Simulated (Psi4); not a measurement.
**U-wB97M-V/def2-SVPD (core potential) run of InCl2O (SMILES [O][In]([Cl])[Cl])**

What is the vertical doublet–quartet gap of InCl2O at U-wB97M-V/def2-SVPD (core potential)? 

Program for the calculation: Psi4 1.11.

## (1) The molecule

InCl2O: 4 atoms, total charge 0, spin state doublet. SMILES: `[O][In]([Cl])[Cl]`. The coordinates come from a PBE0-D4/def2-TZVP relaxation.

Bond lengths: O1–In2 1.989 Å, In2–Cl3 2.293 Å, In2–Cl4 2.293 Å. Angles: O1–In2–Cl3 119.2°, O1–In2–Cl4 119.2°, Cl3–In2–Cl4 121.6°.

## (2) A single-point energy at U-wB97M-V/def2-SVPD (core potential)

The input, input.json:

```json
{
 "schema_name": "qcschema_input",
 "schema_version": 1,
 "molecule": {
  "schema_name": "qcschema_molecule",
  "schema_version": 2,
  "symbols": ["O", "In", "Cl", "Cl"],
  "geometry": [1.14574095, 1.91618229, 3.15130729, 0.05990432, 0.03023562, 0.08579357, 1.40142089, -4.05346254, -0.46903002, -2.50218636, 1.99309414, -2.80662124],
  "molecular_charge": 0,
  "molecular_multiplicity": 2,
  "fix_symmetry": "c1",
  "fix_com": true,
  "fix_orientation": true
 },
 "driver": "energy",
 "model": {
  "method": "wb97m-v",
  "basis": "def2-SVPD"
 },
 "keywords": {
  "reference": "uks",
  "puream": true,
  "e_convergence": 1e-09,
  "d_convergence": 1e-08,
  "scf_type": "pk",
  "dft_radial_points": 99,
  "dft_spherical_points": 590,
  "maxiter": 100
 }
}
```

Run with:

```sh
psi4 --qcschema input.json -n 1 --memory 2200MB
```

stdout:

```text
[...]
    !!!  WARNING: ECP capability is in beta. Please check occupations closely.  !!!
[...]
  Running in c1 symmetry.
[...]
  Nuclear repulsion =  286.555074981076018
[...]
  Multiplicity = 2
[...]
  Nalpha       = 32
  Nbeta        = 31
[...]
    Number of basis functions: 109
[...]
   @UKS iter   1: -1184.68195771092292   -8.43504e-01   8.94305e-03 ADIIS/DIIS
[...]
   @UKS iter  26: -1185.34179103571250   -9.09495e-12   8.52617e-09 DIIS
[...]
   @S^2 Observed:                7.564882989E-01
[...]
    Orbital Energies [Eh]
    ---------------------
    Alpha Occupied:
       1A   -101.869196     2A   -101.869180     3A    -19.428486
       4A     -9.667081     5A     -9.667071     6A     -7.377053
       7A     -7.377038     8A     -7.371243     9A     -7.371233
      10A     -7.370714    11A     -7.370703    12A     -4.905222
      13A     -3.303905    14A     -3.298343    15A     -3.295791
      16A     -1.103788    17A     -0.996061    18A     -0.993820
      19A     -0.965449    20A     -0.963155    21A     -0.948505
      22A     -0.924054    23A     -0.916553    24A     -0.575347
      25A     -0.533260    26A     -0.493778    27A     -0.477113
      28A     -0.476241    29A     -0.451526    30A     -0.442884
      31A     -0.442138    32A     -0.438745
[...]
  @UKS Final Energy: -1185.34179103571250
   => Energetics <=
    Nuclear Repulsion Energy =            286.5550749810760180
    One-Electron Energy =               -2279.0444735908608891
    Two-Electron Energy =                 868.3948909877852884
    DFT Exchange-Correlation Energy =     -61.5008389438799483
    Empirical Dispersion Energy =           0.0000000000000000
    VV10 Nonlocal Energy =                  0.2535555301668908
    Total Energy =                      -1185.3417910357125038
[...]
 Multipole Moments:
 ------------------------------------------------------------------------------------
     Multipole            Electronic (a.u.)      Nuclear  (a.u.)        Total (a.u.)
 ------------------------------------------------------------------------------------
 L = 1.  Multiply by 2.5417464519 to convert [e a0] to [Debye]
 Dipole X            :          8.2485421           -8.2890947           -0.0405526
 Dipole Y            :         18.9918402          -19.0618565           -0.0700162
 Dipole Z            :         28.5599793          -28.6739481           -0.1139689
 Magnitude           :                                                    0.1397701
[...]
```

The result, in JSON:

```text
{
 "driver": "energy",
 "model": {
  "method": "wb97m-v",
  "basis": "def2-SVPD"
 },
 "success": true,
 "return_result": -1185.3417910357125,
 "properties": {
  "calcinfo_nbasis": 109,
  "calcinfo_nmo": 109,
  "calcinfo_nalpha": 32,
  "calcinfo_nbeta": 31,
  "calcinfo_natom": 4,
  "nuclear_repulsion_energy": 286.555074981076,
  "return_energy": -1185.3417910357125,
  "scf_one_electron_energy": -2279.044473590861,
  "scf_two_electron_energy": 868.3948909877853,
  "scf_vv10_energy": 0.2535555301668908,
  "scf_xc_energy": -61.50083894387995,
  "scf_dipole_moment": [-0.04055256989091305, -0.0700162390755068, -0.11396886066876277],
  "scf_total_energy": -1185.3417910357125,
  "scf_iterations": 26
 }
}
```

Wall time 2.9 min (1 thread of Intel Xeon Platinum 8375C at 2.90GHz (Ice Lake), shared host); peak memory 1.1 GiB.

## (3) The quartet

The input, cl2ino.inp:

```
memory 2.2 GB

molecule system {
  0 4
  O      0.606300     1.014000     1.667600
  In     0.031700     0.016000     0.045400
  Cl     0.741600    -2.145000    -0.248200
  Cl    -1.324100     1.054700    -1.485200
  units angstrom
  symmetry c1
}

set basis def2-SVPD
set reference uks
set puream true
set e_convergence 1e-09
set d_convergence 1e-08
set scf_type pk
set dft_radial_points 99
set dft_spherical_points 590
set maxiter 100

energy('wb97m-v')
```

Run with:

```sh
psi4 -i cl2ino.inp -o cl2ino.out -n 1
```

cl2ino.out:

```text
[...]
    !!!  WARNING: ECP capability is in beta. Please check occupations closely.  !!!
[...]
  Running in c1 symmetry.
[...]
  Nuclear repulsion =  286.555074893542837
[...]
  Multiplicity = 4
[...]
  Nalpha       = 33
  Nbeta        = 30
[...]
    Number of basis functions: 109
[...]
   @UKS iter   1: -1184.26485880433643   -4.25893e-01   9.84033e-03 DIIS/ADIIS
[...]
   @UKS iter  26: -1185.16163229192989   -3.27418e-11   9.53196e-09 DIIS
[...]
   @S^2 Observed:                3.761802609E+00
[...]
    Orbital Energies [Eh]
    ---------------------
    Alpha Occupied:
       1A   -101.834934     2A   -101.834920     3A    -19.620118
       4A     -9.633997     5A     -9.633990     6A     -7.344789
       7A     -7.344778     8A     -7.338563     9A     -7.338560
      10A     -7.337725    11A     -7.337716    12A     -4.869637
      13A     -3.265049    14A     -3.264723    15A     -3.260758
      16A     -1.278947    17A     -0.965250    18A     -0.963813
      19A     -0.934134    20A     -0.933010    21A     -0.926705
      22A     -0.895046    23A     -0.891014    24A     -0.696362
      25A     -0.693180    26A     -0.676696    27A     -0.526289
      28A     -0.467377    29A     -0.431310    30A     -0.425814
      31A     -0.416015    32A     -0.413043    33A     -0.252393
[...]
  @UKS Final Energy: -1185.16163229192989
   => Energetics <=
    Nuclear Repulsion Energy =            286.5550748935428373
    One-Electron Energy =               -2279.3547408045742486
    Two-Electron Energy =                 868.8843531390452881
    DFT Exchange-Correlation Energy =     -61.4989289358115059
    Empirical Dispersion Energy =           0.0000000000000000
    VV10 Nonlocal Energy =                  0.2526094158678233
    Total Energy =                      -1185.1616322919298909
[...]
 Multipole Moments:
 ------------------------------------------------------------------------------------
     Multipole            Electronic (a.u.)      Nuclear  (a.u.)        Total (a.u.)
 ------------------------------------------------------------------------------------
 L = 1.  Multiply by 2.5417464519 to convert [e a0] to [Debye]
 Dipole X            :          4.6216621           -4.1223022            0.4993599
 Dipole Y            :          8.0325216           -7.1651270            0.8673946
 Dipole Z            :         13.0556648          -11.6460658            1.4095990
 Magnitude           :                                                    1.7287866
[...]
```

It took 2.7 min on 1 thread of Intel Xeon Platinum 8375C at 2.90GHz (Ice Lake), shared host; peak memory 1.1 GiB.

## (4) Summary of results

Level: U-wB97M-V/def2-SVPD (core potential).

```
                                        quantity           value
                           doublet: total energy  -1185.34179 Eh
                          doublet: dipole moment          0.36 D
     doublet: HOMO energy (highest over α and β)       -11.76 eV
      doublet: LUMO energy (lowest over α and β)        -2.48 eV
                                   doublet: ⟨S²⟩           0.756
                           quartet: total energy  -1185.16163 Eh
                          quartet: dipole moment          4.39 D
     quartet: HOMO energy (highest over α and β)        -6.87 eV
      quartet: LUMO energy (lowest over α and β)        -5.74 eV
                                   quartet: ⟨S²⟩           3.762
vertical energy of the quartet above the doublet        4.902 eV
```

At this shape the quartet lies 4.90 eV (113 kcal/mol) above the doublet.
